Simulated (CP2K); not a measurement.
# GeHF3 (SMILES [F][GeH]([F])[F]): PM3

Aim: the energy change on altering one bond length of GeHF3 at PM3, from 2 runs. 

The results are computed with CP2K 2026.2.

1 further run of the same task is left out (set aside as unsound or not needed).

### 1 The system as given

GeHF3: 5 atoms, total charge 0, spin state singlet. As SMILES, `[F][GeH]([F])[F]`. The shape is that of a PBE0-D4/def2-TZVP optimisation.

Bond lengths: F1–Ge2 1.707 Å, Ge2–F3 1.707 Å, Ge2–F4 1.707 Å, Ge2–H5 1.516 Å. Angles: F1–Ge2–F3 106.4°, F1–Ge2–F4 106.4°, F3–Ge2–F4 106.4°, F1–Ge2–H5 112.4°, F3–Ge2–H5 112.4°, F4–Ge2–H5 112.4°.

### 2 A single-point energy at PM3

run.inp reads:

```
&FORCE_EVAL
  METHOD QS
  &DFT
    CHARGE 0
    MULTIPLICITY 1
    &QS
      METHOD PM3
      EPS_DEFAULT 1.0E-10
      &SE
        &COULOMB
          CUTOFF [angstrom] 50
          RC_RANGE [angstrom] 0
        &END COULOMB
        &EXCHANGE
          CUTOFF [angstrom] 50
          RC_RANGE [angstrom] 0
        &END EXCHANGE
      &END SE
    &END QS
    &POISSON
      PERIODIC NONE
      POISSON_SOLVER ANALYTIC
    &END POISSON
    &SCF
      SCF_GUESS ATOMIC
      EPS_SCF 1.0E-07
      MAX_SCF 50
      &OT ON
        MINIMIZER DIIS
        PRECONDITIONER FULL_ALL
      &END OT
      &OUTER_SCF
        EPS_SCF 1.0E-07
        MAX_SCF 10
      &END OUTER_SCF
    &END SCF
    &PRINT
      &MOMENTS
        PERIODIC F
        REFERENCE COM
        MAX_MOMENT 1
      &END MOMENTS
      &MO_CUBES
        NLUMO 1
        NHOMO -1
        WRITE_CUBE F
      &END MO_CUBES
      &HIRSHFELD OFF
      &END HIRSHFELD
    &END PRINT
  &END DFT
  &SUBSYS
    &CELL
      ABC [angstrom] 12.3 12.5 12.7
      PERIODIC NONE
    &END CELL
    &COORD
      F      5.461650     5.230050     7.693500
      Ge     5.807050     5.955450     6.187200
      F      5.038350     7.479850     6.199200
      F      5.003350     5.020150     5.006500
      H      7.296650     6.061450     5.924800
    &END COORD
  &END SUBSYS
&END FORCE_EVAL
&GLOBAL
  PROJECT_NAME run
  RUN_TYPE ENERGY
  PRINT_LEVEL MEDIUM
&END GLOBAL
```

Run with:

```console
OMP_NUM_THREADS=1 cp2k.psmp -i run.inp > run.out 2>&1
```

Log:

```text
CP2K| version string:                                       CP2K version 2026.2
[...]
 GLOBAL| Method name                                                        CP2K
[...]
 GLOBAL| Run type                                                         ENERGY
[...]
                             - Atoms:                                          5
[...]
                             - Spherical basis functions:                     17
[...]
 Number of electrons:                                                         26
[...]
     1 OT DIIS     0.15E+00    0.0     0.46209431       -49.8069734010 -4.98E+01
[...]
     5 OT DIIS     0.15E+00    0.0     0.00000006       -52.4451933005 -1.72E-12
  *** SCF run converged in     5 steps ***
  Core-core repulsion energy [eV]:                           1294.20213851992048
  Core Hamiltonian energy [eV]:                             -2492.45455269916329
  Two-electron integral energy [eV]:                         -457.70774430532771
  Electronic energy [eV]:                                   -2721.30842485182711
  Total energy [eV]:                                        -1427.10628633190686
  Atomic reference energy [eV]:                              1418.23831559454356
  Heat of formation [kcal/mol]:                              -204.50027956336680
[...]
 SE_DIPOLE| Moment [Debye]         -2.08286469      -0.14778883       0.36635979
 SE_DIPOLE| Derivative [a.u.]       0.00000000       0.00000000       0.00000000
 *** WARNING in qs_scf_post_se.F:140 :: Printing of MO cube files not ***
 *** implemented for Semi-Empirical method.                           ***
 ENERGY| Total FORCE_EVAL ( QS ) energy [hartree]            -52.445193300525972
[...]
```

Wall time 0.71 s (1 thread of Arm Neoverse V1, shared host).

### 3 The distorted shape, same level

molecule.inp reads:

```
&FORCE_EVAL
 METHOD QUICKSTEP
 &DFT
  CHARGE 0
  MULTIPLICITY 1
  &QS
   METHOD PM3
   EPS_DEFAULT 1.0E-10
   &SE
    &COULOMB
     CUTOFF [angstrom] 50
     RC_RANGE [angstrom] 0
    &END COULOMB
    &EXCHANGE
     CUTOFF [angstrom] 50
     RC_RANGE [angstrom] 0
    &END EXCHANGE
   &END SE
  &END QS
  &POISSON
   PERIODIC NONE
   POISSON_SOLVER ANALYTIC
  &END POISSON
  &SCF
   SCF_GUESS ATOMIC
   EPS_SCF 1.0E-07
   MAX_SCF 50
   &OT ON
    MINIMIZER DIIS
    PRECONDITIONER FULL_ALL
   &END OT
   &OUTER_SCF
    EPS_SCF 1.0E-07
    MAX_SCF 10
   &END OUTER_SCF
  &END SCF
  &PRINT
   &MOMENTS
    PERIODIC F
    REFERENCE COM
    MAX_MOMENT 1
   &END MOMENTS
   &MO_CUBES
    NLUMO 1
    NHOMO -1
    WRITE_CUBE F
   &END MO_CUBES
   &HIRSHFELD OFF
   &END HIRSHFELD
  &END PRINT
 &END DFT
 &SUBSYS
  &CELL
   ABC [angstrom] 12.3 12.6 13.4
   PERIODIC NONE
  &END CELL
  &COORD
   F      5.288942     4.993742     8.420092
   Ge     5.807050     6.081858     6.160608
   F      5.038350     7.606258     6.172608
   F      5.003350     5.146558     4.979909
   H      7.296650     6.187858     5.898208
  &END COORD
 &END SUBSYS
&END FORCE_EVAL
&GLOBAL
 PROJECT_NAME molecule
 RUN_TYPE ENERGY
 PRINT_LEVEL MEDIUM
&END GLOBAL
```

Run with:

```console
OMP_NUM_THREADS=1 cp2k.psmp molecule.inp > molecule.out
```

Log:

```text
CP2K| version string:                                       CP2K version 2026.2
[...]
 GLOBAL| Method name                                                        CP2K
[...]
 GLOBAL| Run type                                                         ENERGY
[...]
                             - Atoms:                                          5
[...]
                             - Spherical basis functions:                     17
[...]
 Number of electrons:                                                         26
[...]
     1 OT DIIS     0.15E+00    0.0     0.45825827       -49.9179238693 -4.99E+01
[...]
     8 OT DIIS     0.15E+00    0.0     0.00000004       -52.3132150604 -1.11E-12
  *** SCF run converged in     8 steps ***
  Core-core repulsion energy [eV]:                           1172.12936817309333
  Core Hamiltonian energy [eV]:                             -2490.97308733537102
  Two-electron integral energy [eV]:                         -209.34251323586005
  Electronic energy [eV]:                                   -2595.64434395330090
  Total energy [eV]:                                        -1423.51497578020758
  Atomic reference energy [eV]:                              1418.23831559454356
  Heat of formation [kcal/mol]:                              -121.68268424508000
[...]
 SE_DIPOLE| Moment [Debye]         -2.44404457      -1.31404155       2.78234223
 SE_DIPOLE| Derivative [a.u.]       0.00000000       0.00000000       0.00000000
 *** WARNING in qs_scf_post_se.F:140 :: Printing of MO cube files not ***
 *** implemented for Semi-Empirical method.                           ***
 ENERGY| Total FORCE_EVAL ( QS ) energy [hartree]            -52.313215060439738
[...]
```

Run time: 0.71 s. Hardware: 1 thread of Arm Neoverse V1, shared host.

### 4 Results

Level: PM3.

| quantity | value |
| --- | --- |
| first shape: total energy | -52.44519 Eh |
| first shape: dipole moment | 2.12 D |
| first shape: heat of formation | -204.5 kcal/mol |
| distorted shape: total energy | -52.31322 Eh |
| distorted shape: dipole moment | 3.93 D |
| distorted shape: heat of formation | -121.7 kcal/mol |
| energy change with the F1–Ge2 bond stretched from 1.707 to 2.561 Å | 3.591 eV |

With the F1–Ge2 bond stretched from 1.707 to 2.561 Å the energy rises by 3.59 eV (83 kcal/mol). The first shape isn't relaxed at this level, so the change isn't measured from a minimum. A restricted reference can't describe the breaking bond well at this length.
